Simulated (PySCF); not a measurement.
# KNa (Sodium Potassium) at B2PLYP/def2-TZVPPD

What is the vertical electron affinity of KNa (Sodium Potassium) at B2PLYP/def2-TZVPPD? Input form: a Python script.

The calculation is run with PySCF 2.14.0.

3 further runs of the same task are left out: 3 set aside as unsound or not needed. Runs told in other sessions of the task aren't counted.

## (1) The structure to begin with

KNa has 2 atoms, charge 0, and is taken as a singlet. As SMILES, `[Na][K]`. The shape comes from GFN2-xTB, which is rough for such elements, and wasn't checked as a minimum.

Bond lengths: Na1–K2 3.048 Å.

## (2) The energy at B2PLYP/def2-TZVPPD

mol.xyz reads:

```xyz
2
KNa
Na     0.000000     0.000000     0.000000
K      0.000000     0.000000     3.047590
```

job.py reads:

```python
from pyscf import gto, dft, mp

mol = gto.M(
    atom='mol.xyz',
    max_memory=1860,
    basis='def2-tzvppd',
    verbose=3,
)

mf = dft.RKS(mol, xc='0.53*HF + 0.47*B88, 0.73*LYP')
mf.grids.level = 5
mf.conv_tol = 1e-10
mf.kernel()
if not mf.converged:
    mf = mf.newton().run(mf.mo_coeff, mf.mo_occ)

pt = mp.MP2(mf, frozen=6).run()
etot = mf.e_tot + 0.27 * pt.e_corr
print('PT2 part  %.8f' % (0.27 * pt.e_corr))
print('Final energy', etot)
```

Launch:

```sh
$ OMP_NUM_THREADS=1 python job.py
```

Standard output:

```text
converged SCF energy = -761.87690432916
E(RMP2) = -762.280623601398  E_corr = -0.403719272238382
E(SCS-RMP2) = -762.266212706531  E_corr = -0.389308377371755
PT2 part  -0.10900420
Final energy -761.985908532664
```

Run time: 4.5 s. Hardware: 1 thread of Arm Neoverse V1, shared host; peak memory 0.33 GiB.

## (3) The doublet anion

input.py reads:

```python
from pyscf import gto, dft, mp

mol = gto.Mole()
mol.atom = 'Na 0.000000 0.000000 0.000000; K 0.000000 0.000000 3.047590'
mol.spin = 1
mol.max_memory = 1860
mol.verbose = 3
mol.charge = -1
mol.basis = 'def2-tzvppd'
mol.build()

myscf = dft.UKS(mol, xc='0.53*HF + 0.47*B88, 0.73*LYP')
myscf.conv_tol = 1e-10
myscf.grids.level = 5
myscf.kernel()
if not myscf.converged:
    myscf = myscf.newton().run(myscf.mo_coeff, myscf.mo_occ)

pt = mp.MP2(myscf, frozen=6).run()
e_tot = myscf.e_tot + 0.27 * pt.e_corr
print('PT2 part  %.8f' % (0.27 * pt.e_corr))
print(f'total energy: {e_tot:.8f} hartree')
```

Launch:

```sh
$ OMP_NUM_THREADS=1 python input.py
```

Standard output:

```text
WARN: HOMO -0.0425528132236268 >= LUMO -0.042552813223625

converged SCF energy = -761.884280264347  <S^2> = 0.79865977  2S+1 = 2.0480818
E(UMP2) = -762.29255933781  E_corr = -0.408279073462356
E(SCS-UMP2) = -762.27719600059  E_corr = -0.39291573624256
PT2 part  -0.11023535
total energy: -761.99451561 hartree
```

Run time: 11 s. Hardware: 1 thread of Arm Neoverse V1, shared host; peak memory 0.34 GiB.

## (4) Results

At B2PLYP/def2-TZVPPD, 6 core orbitals frozen:

| quantity | value |
| --- | --- |
| singlet KNa: total energy | -761.98591 Eh |
| singlet KNa: dipole moment (SCF part) | 2.75 D |
| singlet KNa: HOMO energy (SCF part's orbitals) | -3.64 eV |
| singlet KNa: LUMO energy (SCF part's orbitals) | -0.68 eV |
| singlet KNa: HOMO–LUMO gap (SCF part's orbitals) | 2.96 eV |
| doublet anion: total energy | -761.99452 Eh |
| doublet anion: HOMO energy (SCF part's orbitals) (highest over α and β) | 0.30 eV |
| doublet anion: LUMO energy (SCF part's orbitals) (lowest over α and β) | 2.05 eV |
| doublet anion: ⟨S²⟩ | 0.799 |
| vertical electron affinity (to the doublet anion) | 0.234 eV |

What this shows: At fixed nuclei the extra electron is bound by 0.23 eV (5.4 kcal/mol). The HOMO (doublet anion) lies at positive energy, 0.30 eV, from the functional's self-interaction, a short basis or an electron that isn't bound; only total energies against the neutral tell.
